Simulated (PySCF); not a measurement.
# CaSe⁻ under other conditions, part 2 of 4

PySCF 2.14.0; each run moves one setting of the base script, with the edits that it forces.

### Step 4. Bond 2.657 Å

Variant 2 changes bond length: 2.739 Å → 2.657 Å.

File input.py:

```python
from pyscf import gto, scf, mcscf, mrpt

mol = gto.M(
    atom='Ca 0 0 0; Se 0 0 2.657',
    basis='sto-3g',
    charge=-1,
    spin=1,
    symmetry=True,
    verbose=4,
)
mf = scf.ROHF(mol)
mf = mf.newton()
mf.kernel()
mc = mcscf.CASSCF(mf, 6, 5)
mc.kernel()
mc.analyze()
mrpt.NEVPT(mc).kernel()
mf.dip_moment()
print('orbital energies (hartree):', mf.mo_energy[..., max(0, mol.nelec[1]-3):mol.nelec[0]+3].round(4))
```

The run is started by

```console
$ OMP_NUM_THREADS=1 python input.py
```

The log of the run:

```text
[... 11 set-up lines left out, the same as in an earlier log ...]
[INPUT]  2 Se     0.000000000000   0.000000000000   2.657000000000 AA    0.000000000000   0.000000000000   5.021002312969 Bohr   0.0
[... 1 set-up line left out, the same as in an earlier log ...]
nuclear repulsion = 135.431126618592
[... 1 set-up line left out, the same as in an earlier log ...]
symmetry origin: [0.         0.         3.16137183]
[... 50 set-up lines left out, the same as in an earlier log ...]
HOMO (A1) = -0.200936143683796  LUMO (E1y) = 0.0662258551332884
Initial guess E= -3043.18214115093  |g|= 0.330153
macro= 0  E= -3043.37270023208  delta_E= -0.190559  |g|= 0.421437  3 KF 16 JK
macro= 1  E= -3043.41623075957  delta_E= -0.0435305  |g|= 0.0881958  3 KF 13 JK
macro= 2  E= -3043.4192259095  delta_E= -0.00299515  |g|= 0.00863868  3 KF 10 JK
macro= 3  E= -3043.42029161361  delta_E= -0.0010657  |g|= 0.00620998  2 KF 7 JK
macro= 4  E= -3043.42036153558  delta_E= -6.9922e-05  |g|= 0.000705459  2 KF 9 JK
macro= 5  E= -3043.42036170292  delta_E= -1.67342e-07  |g|= 0.000144089  1 KF 6 JK
macro= 6  E= -3043.42036171594  delta_E= -1.30185e-08  |g|= 3.26745e-05  1 KF 5 JK
macro= 7  E= -3043.42036171594  delta_E= -3.63798e-12  |g|= 9.72306e-06  1 KF 2 JK
Canonicalize SCF orbitals
macro X = 8  E=-3043.42036171594  |g|= 9.72306e-06  total 17 KF 77 JK
converged SCF energy = -3043.42036171594

******** <class 'pyscf.mcscf.mc1step_symm.SymAdaptedCASSCF'> ********
CAS (3e+2e, 6o), ncore = 25, nvir = 0
max_cycle_macro = 50
max_cycle_micro = 4
conv_tol = 1e-07
conv_tol_grad = None
orbital rotation max_stepsize = 0.02
orbital rotation threshold for CI restart = 0.01
augmented hessian ah_max_cycle = 30
augmented hessian ah_conv_tol = 1e-12
augmented hessian ah_linear dependence = 1e-14
augmented hessian ah_level shift = 1e-08
augmented hessian ah_start_tol = 2.5
augmented hessian ah_start_cycle = 3
augmented hessian ah_grad_trust_region = 3
kf_trust_region = 3
kf_interval = 4
ci_response_space = 4
ci_grad_trust_region = 3
with_dep4 0
natorb = False
canonicalization = True
sorting_mo_energy = False
ao2mo_level = 2
internal_rotation = False
******** <class 'pyscf.fci.direct_spin1_symm.FCISolver'> ********
max. cycles = 50
conv_tol = 1e-08
davidson only = False
linear dependence = 1e-12
level shift = 0.001
max iter space = 12
nroots = 1
pspace_size = 400
spin = None
CI wfn symmetry = None
Symmetries of active orbitals: E1x E1y A1 E1x E1y A1
Active space CI wfn symmetry = A1
CASCI E = -3043.43046466267  S^2 = 0.7500000
Set conv_tol_grad to 0.000316228
macro iter   1 ( 20 JK    4 micro), CASSCF E = -3043.43071749057  dE = -2.52827901e-04  S^2 = 0.7500000
               |grad[o]|=0.0138  |grad[c]|=0.0271  |ddm|=0.0505  |maxRot[o]|=0.295
macro iter   2 ( 21 JK    4 micro), CASSCF E = -3043.43099299109  dE = -2.75500524e-04  S^2 = 0.7500000
               |grad[o]|=0.00971  |grad[c]|=0.00958  |ddm|=0.0303  |maxRot[o]|=0.0351
macro iter   3 ( 21 JK    4 micro), CASSCF E = -3043.43118154501  dE = -1.88553916e-04  S^2 = 0.7500000
               |grad[o]|=0.00754  |grad[c]|=0.00999  |ddm|=0.0267  |maxRot[o]|=0.0307
macro iter   4 ( 21 JK    4 micro), CASSCF E = -3043.43132781959  dE = -1.46274584e-04  S^2 = 0.7500000
               |grad[o]|=0.00687  |grad[c]|=0.0103  |ddm|=0.025  |maxRot[o]|=0.0279
macro iter   5 ( 21 JK    4 micro), CASSCF E = -3043.43144846640  dE = -1.20646805e-04  S^2 = 0.7500000
               |grad[o]|=0.0067  |grad[c]|=0.0106  |ddm|=0.0242  |maxRot[o]|=0.0259
macro iter   6 ( 21 JK    4 micro), CASSCF E = -3043.43155161683  dE = -1.03150428e-04  S^2 = 0.7500000
               |grad[o]|=0.00673  |grad[c]|=0.0109  |ddm|=0.0239  |maxRot[o]|=0.0245
macro iter   7 ( 21 JK    4 micro), CASSCF E = -3043.43164134706  dE = -8.97302352e-05  S^2 = 0.7500000
               |grad[o]|=0.00686  |grad[c]|=0.0111  |ddm|=0.024  |maxRot[o]|=0.0233
macro iter   8 ( 21 JK    4 micro), CASSCF E = -3043.43171940021  dE = -7.80531464e-05  S^2 = 0.7500000
               |grad[o]|=0.00703  |grad[c]|=0.0114  |ddm|=0.0241  |maxRot[o]|=0.0222
macro iter   9 ( 21 JK    4 micro), CASSCF E = -3043.43178559352  dE = -6.61933145e-05  S^2 = 0.7500000
               |grad[o]|=0.00722  |grad[c]|=0.0116  |ddm|=0.024  |maxRot[o]|=0.0208
macro iter  10 ( 21 JK    4 micro), CASSCF E = -3043.43184090945  dE = -5.53159302e-05  S^2 = 0.7500000
               |grad[o]|=0.00743  |grad[c]|=0.0118  |ddm|=0.024  |maxRot[o]|=0.0196
macro iter  11 ( 21 JK    4 micro), CASSCF E = -3043.43188536919  dE = -4.44597340e-05  S^2 = 0.7500000
               |grad[o]|=0.00764  |grad[c]|=0.0121  |ddm|=0.024  |maxRot[o]|=0.0182
macro iter  12 ( 21 JK    4 micro), CASSCF E = -3043.43191927943  dE = -3.39102376e-05  S^2 = 0.7500000
               |grad[o]|=0.00784  |grad[c]|=0.0123  |ddm|=0.0239  |maxRot[o]|=0.0167
macro iter  13 ( 21 JK    4 micro), CASSCF E = -3043.43194335193  dE = -2.40725044e-05  S^2 = 0.7500000
               |grad[o]|=0.00804  |grad[c]|=0.0125  |ddm|=0.0237  |maxRot[o]|=0.0152
macro iter  14 ( 21 JK    4 micro), CASSCF E = -3043.43195871988  dE = -1.53679543e-05  S^2 = 0.7500000
               |grad[o]|=0.00824  |grad[c]|=0.0127  |ddm|=0.0234  |maxRot[o]|=0.0136
macro iter  15 ( 21 JK    4 micro), CASSCF E = -3043.43196681071  dE = -8.09082849e-06  S^2 = 0.7500000
               |grad[o]|=0.00843  |grad[c]|=0.0129  |ddm|=0.0232  |maxRot[o]|=0.012
macro iter  16 ( 21 JK    4 micro), CASSCF E = -3043.43196920042  dE = -2.38970597e-06  S^2 = 0.7500000
               |grad[o]|=0.00862  |grad[c]|=0.0131  |ddm|=0.0229  |maxRot[o]|=0.0105
macro iter  17 ( 21 JK    4 micro), CASSCF E = -3043.43196743467  dE =  1.76575031e-06  S^2 = 0.7500000
               |grad[o]|=0.0088  |grad[c]|=0.0132  |ddm|=0.0227  |maxRot[o]|=0.00902
macro iter  18 ( 14 JK    3 micro), CASSCF E = -3043.43341236525  dE = -1.44493058e-03  S^2 = 0.7500000
               |grad[o]|=0.00898  |grad[c]|=0.0027  |ddm|=0.0212  |maxRot[o]|=0.0562
macro iter  19 ( 20 JK    4 micro), CASSCF E = -3043.43543482859  dE = -2.02246334e-03  S^2 = 0.7500000
               |grad[o]|=0.00933  |grad[c]|=0.00675  |ddm|=0.0278  |maxRot[o]|=0.0766
macro iter  20 ( 20 JK    4 micro), CASSCF E = -3043.43616923697  dE = -7.34408384e-04  S^2 = 0.7500000
               |grad[o]|=0.00966  |grad[c]|=0.00699  |ddm|=0.0547  |maxRot[o]|=0.0636
macro iter  21 ( 20 JK    4 micro), CASSCF E = -3043.43685262382  dE = -6.83386850e-04  S^2 = 0.7500000
               |grad[o]|=0.0104  |grad[c]|=0.00791  |ddm|=0.0473  |maxRot[o]|=0.0555
macro iter  22 ( 21 JK    4 micro), CASSCF E = -3043.43686970329  dE = -1.70794665e-05  S^2 = 0.7500000
               |grad[o]|=0.0107  |grad[c]|=0.00761  |ddm|=0.0374  |maxRot[o]|=0.039
macro iter  23 ( 21 JK    4 micro), CASSCF E = -3043.43682698146  dE =  4.27218270e-05  S^2 = 0.7500000
               |grad[o]|=0.0119  |grad[c]|=0.00786  |ddm|=0.027  |maxRot[o]|=0.0156
macro iter  24 ( 21 JK    4 micro), CASSCF E = -3043.43820997697  dE = -1.38299551e-03  S^2 = 0.7500000
               |grad[o]|=0.0125  |grad[c]|=0.00354  |ddm|=0.0246  |maxRot[o]|=0.0462
macro iter  25 ( 12 JK    4 micro), CASSCF E = -3043.43899630229  dE = -7.86325326e-04  S^2 = 0.7500000
               |grad[o]|=0.00865  |grad[c]|=0.002  |ddm|=0.0216  |maxRot[o]|=0.0417
macro iter  26 ( 10 JK    4 micro), CASSCF E = -3043.43917872821  dE = -1.82425919e-04  S^2 = 0.7500000
               |grad[o]|=0.00426  |grad[c]|=0.000712  |ddm|=0.00957  |maxRot[o]|=0.0233
macro iter  27 (  7 JK    3 micro), CASSCF E = -3043.43919104686  dE = -1.23186446e-05  S^2 = 0.7500000
               |grad[o]|=0.00113  |grad[c]|=0.000119  |ddm|=0.00251  |maxRot[o]|=0.00708
macro iter  28 (  3 JK    1 micro), CASSCF E = -3043.43919115020  dE = -1.03336788e-07  S^2 = 0.7500000
               |grad[o]|=0.000127  |grad[c]|=8.07e-05  |ddm|=0.000368  |maxRot[o]|=0.000474
macro iter  29 (  3 JK    1 micro), CASSCF E = -3043.43919117788  dE = -2.76841092e-08  S^2 = 0.7500000
               |grad[o]|=7.93e-05  |grad[c]|=5.58e-05  |ddm|=0.000255  |maxRot[o]|=0.000236
1-step CASSCF converged in  29 macro (528 JK 108 micro) steps
CASSCF canonicalization
Density matrix diagonal elements [1.87096745 1.87096745 0.97731858 0.12846442 0.12846442 0.02381768]
CASSCF energy = -3043.43919117788
CASCI E = -3043.43919117788  E(CI) = -2.56302633848782  S^2 = 0.7500000
Natural occ [1.91582055 1.91582055 0.99437806 0.08361132 0.08361132 0.00675819]
Natural orbital (expansion on meta-Lowdin AOs) in CAS space
               #1        #2        #3        #4        #5
0 Ca 1s         -0.00000   0.00000  -0.00047  -0.00000   0.00000
0 Ca 2s         -0.00000  -0.00000   0.00370  -0.00000  -0.00000
0 Ca 3s         -0.00000  -0.00000  -0.00120  -0.00000  -0.00000
0 Ca 4s         -0.00000   0.00000   0.77404   0.00000   0.00000
0 Ca 2px         0.00090  -0.00000   0.00000   0.00264  -0.00000
0 Ca 2py        -0.00000   0.00090  -0.00000  -0.00000   0.00264
0 Ca 2pz         0.00000   0.00000  -0.00126   0.00000   0.00000
0 Ca 3px        -0.02864  -0.00000  -0.00000  -0.03056  -0.00000
0 Ca 3py        -0.00000  -0.02864  -0.00000  -0.00000  -0.03056
0 Ca 3pz         0.00000   0.00000   0.02809   0.00000   0.00000
0 Ca 4px         0.36207   0.00000   0.00000   0.93131   0.00000
0 Ca 4py         0.00000   0.36207   0.00000   0.00000   0.93131
0 Ca 4pz        -0.00000   0.00000  -0.43244   0.00000   0.00000
1 Se 1s          0.00000   0.00000   0.00005   0.00000   0.00000
1 Se 2s          0.00000   0.00000  -0.00041  -0.00000   0.00000
1 Se 3s         -0.00000  -0.00000   0.00052  -0.00000  -0.00000
1 Se 4s          0.00000  -0.00000  -0.14256   0.00000  -0.00000
1 Se 2px         0.00152  -0.00000  -0.00000  -0.00076   0.00000
1 Se 2py         0.00000   0.00152  -0.00000   0.00000  -0.00076
1 Se 2pz         0.00000   0.00000   0.00063   0.00000   0.00000
1 Se 3px        -0.01576  -0.00000  -0.00000   0.00918  -0.00000
1 Se 3py        -0.00000  -0.01576  -0.00000   0.00000   0.00918
1 Se 3pz        -0.00000  -0.00000  -0.00679  -0.00000  -0.00000
1 Se 4px         0.93157   0.00000   0.00000  -0.36274   0.00000
1 Se 4py         0.00000   0.93157   0.00000   0.00000  -0.36274
1 Se 4pz        -0.00000   0.00000   0.43895  -0.00000   0.00000
1 Se 3dxy       -0.00000   0.00000   0.00000  -0.00000  -0.00000
1 Se 3dyz        0.00000  -0.00210  -0.00000   0.00000   0.00732
1 Se 3dz^2       0.00000  -0.00000  -0.00036   0.00000  -0.00000
1 Se 3dxz       -0.00210   0.00000   0.00000   0.00732   0.00000
1 Se 3dx2-y2     0.00000   0.00000   0.00000   0.00000   0.00000
               #6
0 Ca 1s         -0.00032
0 Ca 2s          0.00347
0 Ca 3s          0.00356
0 Ca 4s          0.28140
0 Ca 2px        -0.00000
0 Ca 2py        -0.00000
0 Ca 2pz         0.00346
0 Ca 3px         0.00000
0 Ca 3py        -0.00000
0 Ca 3pz        -0.02132
0 Ca 4px        -0.00000
0 Ca 4py         0.00000
0 Ca 4pz         0.88813
1 Se 1s          0.00019
1 Se 2s         -0.00258
1 Se 3s          0.00536
1 Se 4s         -0.09121
1 Se 2px        -0.00000
1 Se 2py        -0.00000
1 Se 2pz         0.00103
1 Se 3px         0.00000
1 Se 3py        -0.00000
1 Se 3pz        -0.01547
1 Se 4px        -0.00000
1 Se 4py         0.00000
1 Se 4pz         0.35021
1 Se 3dxy        0.00000
1 Se 3dyz        0.00000
1 Se 3dz^2      -0.01723
1 Se 3dxz       -0.00000
1 Se 3dx2-y2     0.00000
<mo_coeff-mcscf|mo_coeff-hf>  1      1        1.00000000
<mo_coeff-mcscf|mo_coeff-hf>  2      2        1.00000000
<mo_coeff-mcscf|mo_coeff-hf>  3      3        0.99999994
<mo_coeff-mcscf|mo_coeff-hf>  4      4        0.99999994
<mo_coeff-mcscf|mo_coeff-hf>  5      5        1.00000000
<mo_coeff-mcscf|mo_coeff-hf>  6      6        1.00000000
<mo_coeff-mcscf|mo_coeff-hf>  7      7        0.99999609
<mo_coeff-mcscf|mo_coeff-hf>  8      8        0.99999996
<mo_coeff-mcscf|mo_coeff-hf>  9      9        0.99999996
<mo_coeff-mcscf|mo_coeff-hf>  10     10       0.99999611
<mo_coeff-mcscf|mo_coeff-hf>  11     11       0.99999750
<mo_coeff-mcscf|mo_coeff-hf>  12     12       0.99999738
<mo_coeff-mcscf|mo_coeff-hf>  13     13       0.99999614
<mo_coeff-mcscf|mo_coeff-hf>  14     14       0.99999614
<mo_coeff-mcscf|mo_coeff-hf>  15     15       0.99979441
<mo_coeff-mcscf|mo_coeff-hf>  16     16       0.99999608
<mo_coeff-mcscf|mo_coeff-hf>  17     17       0.99998845
<mo_coeff-mcscf|mo_coeff-hf>  18     18       0.99998845
<mo_coeff-mcscf|mo_coeff-hf>  19     19       1.00000000
<mo_coeff-mcscf|mo_coeff-hf>  20     20       1.00000000
<mo_coeff-mcscf|mo_coeff-hf>  21     21       0.99976935
<mo_coeff-mcscf|mo_coeff-hf>  22     22       0.99986906
<mo_coeff-mcscf|mo_coeff-hf>  23     23       0.99986906
<mo_coeff-mcscf|mo_coeff-hf>  24     24       0.99995416
<mo_coeff-mcscf|mo_coeff-hf>  25     25       0.77952924
<mo_coeff-mcscf|mo_coeff-hf>  25     28      -0.62623690
<mo_coeff-mcscf|mo_coeff-hf>  26     26       0.99985729
<mo_coeff-mcscf|mo_coeff-hf>  27     27       0.99985729
<mo_coeff-mcscf|mo_coeff-hf>  28     25       0.62612648
<mo_coeff-mcscf|mo_coeff-hf>  28     28       0.77960602
<mo_coeff-mcscf|mo_coeff-hf>  29     29       0.99998888
<mo_coeff-mcscf|mo_coeff-hf>  30     30       0.99998888
<mo_coeff-mcscf|mo_coeff-hf>  31     31       0.99982654
** Largest CI components **
  [alpha occ-orbitals] [beta occ-orbitals]            CI coefficient
  [0 1 2]              [0 1]                          -0.863675176694
  [0 1 2]              [1 3]                           0.163441892474
  [0 1 2]              [0 4]                          -0.163441892474
  [1 2 3]              [0 1]                          -0.259234365519
  [0 2 4]              [0 1]                           0.259234365519
  [0 1 5]              [0 1]                           0.148278578881
 ** Mulliken pop on meta-lowdin orthogonal AOs  **
 ** Mulliken pop  **
pop of  0 Ca 1s           2.00000
pop of  0 Ca 2s           1.99996
pop of  0 Ca 3s           1.99997
pop of  0 Ca 4s           1.23965
pop of  0 Ca 2px          1.99999
pop of  0 Ca 2py          1.99999
pop of  0 Ca 2pz          1.99997
pop of  0 Ca 3px          1.99814
pop of  0 Ca 3py          1.99814
pop of  0 Ca 3pz          1.99830
pop of  0 Ca 4px          0.32680
pop of  0 Ca 4py          0.32680
pop of  0 Ca 4pz          0.23971
pop of  1 Se 1s           2.00000
pop of  1 Se 2s           1.99999
pop of  1 Se 3s           1.99994
pop of  1 Se 4s           1.96298
pop of  1 Se 2px          2.00000
pop of  1 Se 2py          2.00000
pop of  1 Se 2pz          2.00000
pop of  1 Se 3px          1.99982
pop of  1 Se 3py          1.99982
pop of  1 Se 3pz          1.99948
pop of  1 Se 4px          1.67479
pop of  1 Se 4py          1.67479
pop of  1 Se 4pz          1.56177
pop of  1 Se 3dxy         2.00000
pop of  1 Se 3dyz         1.99990
pop of  1 Se 3dz^2        1.99941
pop of  1 Se 3dxz         1.99990
pop of  1 Se 3dx2-y2      2.00000
 ** Mulliken atomic charges  **
charge of    0Ca =     -0.12743
charge of    1Se =     -0.87257
Mulliken spin population analysis on meta-Lowdin AOs:
 ** Mulliken pop on meta-lowdin orthogonal AOs  **
 ** Mulliken pop  **
pop of  0 Ca 1s           0.00000
pop of  0 Ca 2s           0.00001
pop of  0 Ca 3s           0.00000
pop of  0 Ca 4s           0.57245
pop of  0 Ca 2px          0.00000
pop of  0 Ca 2py          0.00000
pop of  0 Ca 2pz          0.00000
pop of  0 Ca 3px          0.00019
pop of  0 Ca 3py          0.00019
pop of  0 Ca 3pz          0.00076
pop of  0 Ca 4px          0.08438
pop of  0 Ca 4py          0.08438
pop of  0 Ca 4pz          0.18630
pop of  1 Se 1s           0.00000
pop of  1 Se 2s           0.00000
pop of  1 Se 3s           0.00000
pop of  1 Se 4s           0.01941
pop of  1 Se 2px         -0.00000
pop of  1 Se 2py         -0.00000
pop of  1 Se 2pz          0.00000
pop of  1 Se 3px         -0.00003
pop of  1 Se 3py         -0.00003
pop of  1 Se 3pz          0.00004
pop of  1 Se 4px         -0.06605
pop of  1 Se 4py         -0.06605
pop of  1 Se 4pz          0.18403
pop of  1 Se 3dxy         0.00000
pop of  1 Se 3dyz        -0.00000
pop of  1 Se 3dz^2        0.00000
pop of  1 Se 3dxz        -0.00000
pop of  1 Se 3dx2-y2      0.00000
 ** Mulliken atomic charges  **
charge of    0Ca =     19.07134
charge of    1Se =     33.92866
spop of 0 Ca 1s         0.00000
spop of 0 Ca 2s         0.00001
spop of 0 Ca 3s         0.00000
spop of 0 Ca 4s         0.57245
spop of 0 Ca 2px        0.00000
spop of 0 Ca 2py        0.00000
spop of 0 Ca 2pz        0.00000
spop of 0 Ca 3px        0.00019
spop of 0 Ca 3py        0.00019
spop of 0 Ca 3pz        0.00076
spop of 0 Ca 4px        0.08438
spop of 0 Ca 4py        0.08438
spop of 0 Ca 4pz        0.18630
spop of 1 Se 1s         0.00000
spop of 1 Se 2s         0.00000
spop of 1 Se 3s         0.00000
spop of 1 Se 4s         0.01941
spop of 1 Se 2px       -0.00000
spop of 1 Se 2py       -0.00000
spop of 1 Se 2pz        0.00000
spop of 1 Se 3px       -0.00003
spop of 1 Se 3py       -0.00003
spop of 1 Se 3pz        0.00004
spop of 1 Se 4px       -0.06605
spop of 1 Se 4py       -0.06605
spop of 1 Se 4pz        0.18403
spop of 1 Se 3dxy       0.00000
spop of 1 Se 3dyz      -0.00000
spop of 1 Se 3dz^2      0.00000
spop of 1 Se 3dxz      -0.00000
spop of 1 Se 3dx2-y2    0.00000
Mulliken atomic spins:
spin of  0Ca =      0.92866
spin of  1Se =      0.07134

******** <class 'pyscf.mrpt.nevpt2.NEVPT'> ********
NEVPT2 (3e+2e, 6o), ncore = 25, nvir = 0
root = 0
Natural occ [1.91582055 1.91582055 0.99437806 0.08361132 0.08361132 0.00675819]
Natural orbital (expansion on meta-Lowdin AOs) in CAS space
               #1        #2        #3        #4        #5
0 Ca 1s         -0.00000   0.00000  -0.00047  -0.00000   0.00000
0 Ca 2s         -0.00000  -0.00000   0.00370  -0.00000  -0.00000
0 Ca 3s         -0.00000  -0.00000  -0.00120  -0.00000  -0.00000
0 Ca 4s         -0.00000   0.00000   0.77404   0.00000   0.00000
0 Ca 2px         0.00090  -0.00000   0.00000   0.00264  -0.00000
0 Ca 2py        -0.00000   0.00090  -0.00000  -0.00000   0.00264
0 Ca 2pz         0.00000   0.00000  -0.00126   0.00000   0.00000
0 Ca 3px        -0.02864  -0.00000  -0.00000  -0.03056  -0.00000
0 Ca 3py        -0.00000  -0.02864  -0.00000  -0.00000  -0.03056
0 Ca 3pz         0.00000   0.00000   0.02809   0.00000   0.00000
0 Ca 4px         0.36207   0.00000   0.00000   0.93131   0.00000
0 Ca 4py         0.00000   0.36207   0.00000   0.00000   0.93131
0 Ca 4pz        -0.00000   0.00000  -0.43244   0.00000   0.00000
1 Se 1s          0.00000   0.00000   0.00005   0.00000   0.00000
1 Se 2s          0.00000   0.00000  -0.00041  -0.00000   0.00000
1 Se 3s         -0.00000  -0.00000   0.00052  -0.00000  -0.00000
1 Se 4s          0.00000  -0.00000  -0.14256   0.00000  -0.00000
1 Se 2px         0.00152  -0.00000  -0.00000  -0.00076   0.00000
1 Se 2py         0.00000   0.00152  -0.00000   0.00000  -0.00076
1 Se 2pz         0.00000   0.00000   0.00063   0.00000   0.00000
1 Se 3px        -0.01576  -0.00000  -0.00000   0.00918  -0.00000
1 Se 3py        -0.00000  -0.01576  -0.00000   0.00000   0.00918
1 Se 3pz        -0.00000  -0.00000  -0.00679  -0.00000  -0.00000
1 Se 4px         0.93157   0.00000   0.00000  -0.36274   0.00000
1 Se 4py         0.00000   0.93157   0.00000   0.00000  -0.36274
1 Se 4pz        -0.00000   0.00000   0.43895  -0.00000   0.00000
1 Se 3dxy       -0.00000   0.00000   0.00000  -0.00000  -0.00000
1 Se 3dyz        0.00000  -0.00210  -0.00000   0.00000   0.00732
1 Se 3dz^2       0.00000  -0.00000  -0.00036   0.00000  -0.00000
1 Se 3dxz       -0.00210   0.00000   0.00000   0.00732   0.00000
1 Se 3dx2-y2     0.00000   0.00000   0.00000   0.00000   0.00000
               #6
0 Ca 1s         -0.00032
0 Ca 2s          0.00347
0 Ca 3s          0.00356
0 Ca 4s          0.28140
0 Ca 2px        -0.00000
0 Ca 2py        -0.00000
0 Ca 2pz         0.00346
0 Ca 3px         0.00000
0 Ca 3py        -0.00000
0 Ca 3pz        -0.02132
0 Ca 4px        -0.00000
0 Ca 4py         0.00000
0 Ca 4pz         0.88813
1 Se 1s          0.00019
1 Se 2s         -0.00258
1 Se 3s          0.00536
1 Se 4s         -0.09121
1 Se 2px        -0.00000
1 Se 2py        -0.00000
1 Se 2pz         0.00103
1 Se 3px         0.00000
1 Se 3py        -0.00000
1 Se 3pz        -0.01547
1 Se 4px        -0.00000
1 Se 4py         0.00000
1 Se 4pz         0.35021
1 Se 3dxy        0.00000
1 Se 3dyz        0.00000
1 Se 3dz^2      -0.01723
1 Se 3dxz       -0.00000
1 Se 3dx2-y2     0.00000
<CAS-nat-orb|mo-hf>  26     26       0.98709405
<CAS-nat-orb|mo-hf>  27     27       0.98709405
<CAS-nat-orb|mo-hf>  28     25       0.62281924
<CAS-nat-orb|mo-hf>  28     28       0.77287785
<CAS-nat-orb|mo-hf>  29     29       0.98723367
<CAS-nat-orb|mo-hf>  30     30       0.98723367
<CAS-nat-orb|mo-hf>  31     31       0.99250923
Sr    (-1)',   E = -0.00000000000000
Si    (+1)',   E = -0.01570015313161
Sijrs (0)  ,   E = 0.00000000000000
Sijr  (+1) ,   E = -0.00000000000000
Srsi  (-1) ,   E = -0.00000000000000
Srs   (-2) ,   E = 0.00000000000000
Sij   (+2) ,   E = -0.00609690572600
Sir   (0)' ,   E = -0.00000000000000
Nevpt2 Energy = -0.021797058857612

WARN: System has nonzero charge -1; the dipole moment is origin-dependent.
Location of origin: [0. 0. 0.]

Dipole moment(X, Y, Z, Debye):  0.00000,  0.00000, -6.13397
orbital energies (hartree): [0.0247 0.0299 0.0299 0.1857 0.4159 0.4159 0.5841]
```

It took 3.7 s on 1 thread of Intel Xeon Platinum 8488C, shared host.

Outcome: E(SCF) = -3043.420362 Eh (+0.0525 eV from the base), 8 macro-iterations, E(CAS) − E(SCF) = -0.01883 Eh, NEVPT2 = -0.02180 Eh.

Natural occupations of the active orbitals: 1.92, 1.92, 0.99, 0.08, 0.08, 0.01. All lie within 0.1 of a whole number.

[end of part 2 of 4]
